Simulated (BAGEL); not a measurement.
# doublet SiH4S2O+: levels of theory compared

We compute a comparison of 5 runs (UHF/3-21G, ROHF/6-31G*, UHF/6-31G*, ROHF/cc-pVDZ, UHF/cc-pVDZ) of doublet SiH4S2O+. 

The results are computed with BAGEL 1.2.2.

1 further run of the same task is left out (set aside as unsound or not needed).

### 1 Starting point

SiH4S2O+: 8 atoms, total charge +1, spin state doublet. As SMILES of the parent species, `O[SiH2]SS`. The shape is that of a PBE0-D4/def2-TZVP optimisation. This is one conformer, not always the lowest. That shape belongs to the parent species and isn't relaxed for this state.

Bond lengths: O1–Si2 1.637 Å, Si2–S3 2.146 Å, S3–S4 2.068 Å, O1–H5 0.960 Å, Si2–H6 1.484 Å, Si2–H7 1.480 Å, S4–H8 1.347 Å. Angles: O1–Si2–S3 112.9°, Si2–S3–S4 95.0°, O1–Si2–H6 111.0°, O1–Si2–H7 107.0°, S3–Si2–H6 106.9°, S3–Si2–H7 106.6°, Si2–O1–H5 116.1°, S3–S4–H8 98.4°, H6–Si2–H7 112.3°.

### 2 A single-point energy at UHF/3-21G (density fitting with qzvpp-jkfit) (run 1)

input.json

```json
{ "bagel": [

{
  "title": "molecule",
  "basis": "3-21g",
  "df_basis": "qzvpp-jkfit",
  "angstrom": true,
  "geometry": [
    { "atom": "O", "xyz": [       0.267700,       1.142800,      -1.342000 ] },
    { "atom": "Si", "xyz": [       0.928500,       0.284000,      -0.115400 ] },
    { "atom": "S", "xyz": [       0.155000,      -1.713700,       0.018200 ] },
    { "atom": "S", "xyz": [      -1.811500,      -1.128300,       0.276200 ] },
    { "atom": "H", "xyz": [      -0.681500,       1.279900,      -1.299000 ] },
    { "atom": "H", "xyz": [       0.669200,       0.936800,       1.192300 ] },
    { "atom": "H", "xyz": [       2.374700,       0.159000,      -0.404700 ] },
    { "atom": "H", "xyz": [      -1.810000,      -1.017500,       1.618400 ] }
  ]
},

{
  "title": "uhf",
  "charge": 1,
  "nopen": 1
},

{
  "title": "print",
  "file": "orbitals.molden",
  "orbitals": true
}

]}
```

Command:

```bash
$ BAGEL_NUM_THREADS=1 BAGEL input.json > input.out
```

The program printed:

```text
* using 1 threads per process

  ===============================================================
  ===============================================================

  *** Geometry ***

  { "atom" : "O", "xyz" : [      0.505880,      2.159579,     -2.536012 ] },
  { "atom" : "Si", "xyz" : [      1.754611,      0.536682,     -0.218074 ] },
  { "atom" : "S", "xyz" : [      0.292908,     -3.238424,      0.034393 ] },
[... 4 lines of this table left out ...]
  { "atom" : "H", "xyz" : [     -3.420404,     -1.922796,      3.058333 ] },

  Number of auxiliary basis functions:      533

  Since a DF basis is specified, we compute 2- and 3-index integrals:
    o Being stored without compression. Storage requirement is 0.013 GB

  Number of basis functions:       56
  Number of electrons      :       58

    * METHOD: MOLECULE                             0.19

  *** Open-shell HF ***

  === Nuclear Repulsion ===
   286.0654600861

      * DIIS with orbital gradients will be used.

  === UHF iteration (3-21g) ===
      0      -1154.79460823          0.04306941           0.11
      1      -1154.90754388          0.02792729           0.10
      2      -1154.93640374          0.01907767           0.10
[... 26 lines of this table left out ...]
     29      -1154.95951436          0.00000001           0.10
    * SCF iteration converged.

    * S^2 (UHF) is 0.7611

    * Permanent dipole moment:
           (    1.464753,     0.178963,    -1.539864) a.u.

    * METHOD: UHF                                  3.20

    * METHOD: PRINT                                0.01

  ===============================================================
```

It took 3.6 s on 1 thread of Arm Neoverse V2, shared host; peak memory 0.097 GiB.

### 3 The energy at ROHF/6-31G(d) (density fitting with qzvpp-jkfit, spherical functions) (run 2)

calc.json

```json
{ "bagel": [

{
  "title": "molecule",
  "basis": "6-31gs.json",
  "df_basis": "qzvpp-jkfit",
  "angstrom": true,
  "geometry": [
    { "atom": "O", "xyz": [       0.267700,       1.142800,      -1.342000 ] },
    { "atom": "Si", "xyz": [       0.928500,       0.284000,      -0.115400 ] },
    { "atom": "S", "xyz": [       0.155000,      -1.713700,       0.018200 ] },
    { "atom": "S", "xyz": [      -1.811500,      -1.128300,       0.276200 ] },
    { "atom": "H", "xyz": [      -0.681500,       1.279900,      -1.299000 ] },
    { "atom": "H", "xyz": [       0.669200,       0.936800,       1.192300 ] },
    { "atom": "H", "xyz": [       2.374700,       0.159000,      -0.404700 ] },
    { "atom": "H", "xyz": [      -1.810000,      -1.017500,       1.618400 ] }
  ]
},

{ "title": "rohf", "charge": 1, "nopen": 1 },

{ "title": "print", "file": "orbitals.molden", "orbitals": true }

]}
```

The basis set 6-31G* is read from a file made from the Basis Set Exchange's data (not shown).

Command:

```bash
$ BAGEL_NUM_THREADS=1 BAGEL calc.json > calc.out
```

The program printed:

```text
* using 1 threads per process

  ===============================================================
  ===============================================================

  *** Geometry ***

  { "atom" : "O", "xyz" : [      0.505880,      2.159579,     -2.536012 ] },
  { "atom" : "Si", "xyz" : [      1.754611,      0.536682,     -0.218074 ] },
  { "atom" : "S", "xyz" : [      0.292908,     -3.238424,      0.034393 ] },
[... 4 lines of this table left out ...]
  { "atom" : "H", "xyz" : [     -3.420404,     -1.922796,      3.058333 ] },

  Number of auxiliary basis functions:      533

  Since a DF basis is specified, we compute 2- and 3-index integrals:
    o Being stored without compression. Storage requirement is 0.025 GB

  Number of basis functions:       76
  Number of electrons      :       58

    * METHOD: MOLECULE                             0.25

  *** Open-shell HF ***

  === Nuclear Repulsion ===
   286.0654600861

      * DIIS with orbital gradients will be used.

  === ROHF iteration (6-31gs.json) ===
      0      -1160.61389513          0.04103528           0.15
      1      -1160.75317676          0.02697410           0.15
      2      -1160.80098253          0.01833979           0.15
[... 22 lines of this table left out ...]
     25      -1160.84154365          0.00000001           0.15
    * SCF iteration converged.

    * S^2 (ROHF) is 0.7500

    * Permanent dipole moment:
           (    1.718334,     0.419690,    -1.309572) a.u.

    * METHOD: ROHF                                 4.02

    * METHOD: PRINT                                0.01

  ===============================================================
```

It took 4.5 s on 1 thread of Arm Neoverse V2, shared host; peak memory 0.12 GiB.

Runs 3 to 4 aren't shown in full; the table further down has their settings and results.

### 4 A single-point energy at UHF/cc-pVDZ (density fitting with qzvpp-jkfit) (run 5)

job.json

```json
{ "bagel": [

{
  "title": "molecule",
  "basis": "cc-pvdz.json",
  "df_basis": "qzvpp-jkfit",
  "angstrom": "true",
  "geometry": [
    { "atom": "O", "xyz": [    0.267700,    1.142800,   -1.342000 ] },
    { "atom": "Si", "xyz": [    0.928500,    0.284000,   -0.115400 ] },
    { "atom": "S", "xyz": [    0.155000,   -1.713700,    0.018200 ] },
    { "atom": "S", "xyz": [   -1.811500,   -1.128300,    0.276200 ] },
    { "atom": "H", "xyz": [   -0.681500,    1.279900,   -1.299000 ] },
    { "atom": "H", "xyz": [    0.669200,    0.936800,    1.192300 ] },
    { "atom": "H", "xyz": [    2.374700,    0.159000,   -0.404700 ] },
    { "atom": "H", "xyz": [   -1.810000,   -1.017500,    1.618400 ] }
  ]
},
{ "title": "uhf", "charge": 1, "nopen": 1 },
{ "title": "print", "file": "orbitals.molden", "orbitals": "true" }

]}
```

The basis set cc-pVDZ is read from a file made from the Basis Set Exchange's data (not shown).

Command:

```bash
$ BAGEL_NUM_THREADS=1 BAGEL job.json > job.out
```

The program printed:

```text
* using 1 threads per process

  ===============================================================
  ===============================================================

  *** Geometry ***

  { "atom" : "O", "xyz" : [      0.505880,      2.159579,     -2.536012 ] },
  { "atom" : "Si", "xyz" : [      1.754611,      0.536682,     -0.218074 ] },
  { "atom" : "S", "xyz" : [      0.292908,     -3.238424,      0.034393 ] },
[... 4 lines of this table left out ...]
  { "atom" : "H", "xyz" : [     -3.420404,     -1.922796,      3.058333 ] },

  Number of auxiliary basis functions:      533

  Since a DF basis is specified, we compute 2- and 3-index integrals:
    o Being stored without compression. Storage requirement is 0.033 GB

  Number of basis functions:       88
  Number of electrons      :       58

    * METHOD: MOLECULE                             0.25

  *** Open-shell HF ***

  === Nuclear Repulsion ===
   286.0654600861

      * DIIS with orbital gradients will be used.

  === UHF iteration (cc-pvdz.json) ===
      0      -1160.64695961          0.03338278           0.18
      1      -1160.80308737          0.02409562           0.18
      2      -1160.86768494          0.01565804           0.18
[... 29 lines of this table left out ...]
     32      -1160.92277952          0.00000001           0.18
    * SCF iteration converged.

    * S^2 (UHF) is 0.7657

    * Permanent dipole moment:
           (    1.628135,     0.456380,    -1.260345) a.u.

    * METHOD: UHF                                  6.08

    * METHOD: PRINT                                0.01

  ===============================================================
```

It took 6.6 s on 1 thread of Arm Neoverse V2, shared host; peak memory 0.14 GiB.

### 5 The series

```
run                                                                level   energy (Eh)   ⟨S²⟩  wall time
  1                         UHF/3-21G (density fitting with qzvpp-jkfit)  -1154.959514  0.761      3.6 s
  2  ROHF/6-31G* (density fitting with qzvpp-jkfit, spherical functions)  -1160.841544  0.750      4.5 s
  3   UHF/6-31G* (density fitting with qzvpp-jkfit, spherical functions)  -1160.846669  0.765      4.8 s
  4                      ROHF/cc-pVDZ (density fitting with qzvpp-jkfit)  -1160.917472  0.750      5.4 s
  5                       UHF/cc-pVDZ (density fitting with qzvpp-jkfit)  -1160.922780  0.766      6.6 s
```

### 6 Results

```
           quantity           value
run 5: total energy  -1160.92278 Eh
        run 5: ⟨S²⟩           0.766
```

What this shows: Over the runs the total energy spans 162.269 eV. All runs together took 25 s, the longest 6.6 s.
